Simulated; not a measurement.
C2H4OSe, SMILES OC1C[Se]1, a comparison of dispersion corrections

Computed with the Python package of the program (0.2.0).

Contents of `c2h4ose.xyz`:
```text
8

O     0.12630    1.28930   -0.65430
C    -0.30930    0.31410    0.21080
C     0.55550   -0.84410    0.14510
Se   -1.07460   -1.19450   -0.71460
H    -0.74050    1.86320   -0.83210
H    -0.68490    0.62570    1.21330
H     0.74310   -1.36450    1.13460
H     1.47660   -0.74640   -0.55860
```

`c2h4ose_disp.py`
```python
"""Dispersion corrections for C2H4OSe."""

import dft as az

BASIS = "def2-SVP"

system = az.Crystal.molecule_from_extxyz("c2h4ose.xyz")

model = system.calculation().basis(gaussian=BASIS)
for name in ["pbe", "pbe0"]:
    for correction in ("d3bj", "d4"):
        data = model.functional(name, dispersion=correction).run(threads=1).report
        print(f"{name:8s} {correction:5s} total {data['free_energy_ev']:.5f} eV, of which dispersion {1000 * data['dispersion']['energy']['ev']:.2f} meV")
```

Running `python c2h4ose_disp.py` prints:
```text
pbe      d3bj  total -69508.88768 eV, of which dispersion -160.35 meV
pbe      d4    total -69508.88507 eV, of which dispersion -157.74 meV
pbe0     d3bj  total -69511.13709 eV, of which dispersion -138.03 meV
pbe0     d4    total -69511.12968 eV, of which dispersion -130.62 meV
```

Reading the output:
- Total energies depend on the basis set; only differences at equal settings carry meaning.
- The geometry is a force-field or estimated start, not a minimum of this method, and the basis set is short of its limit. D4 holds the three-body term, and d3bj doesn't.
- Timing: 8.7 s on 1 thread of Arm Neoverse V2, on a shared host, peak memory 0.25 GiB.
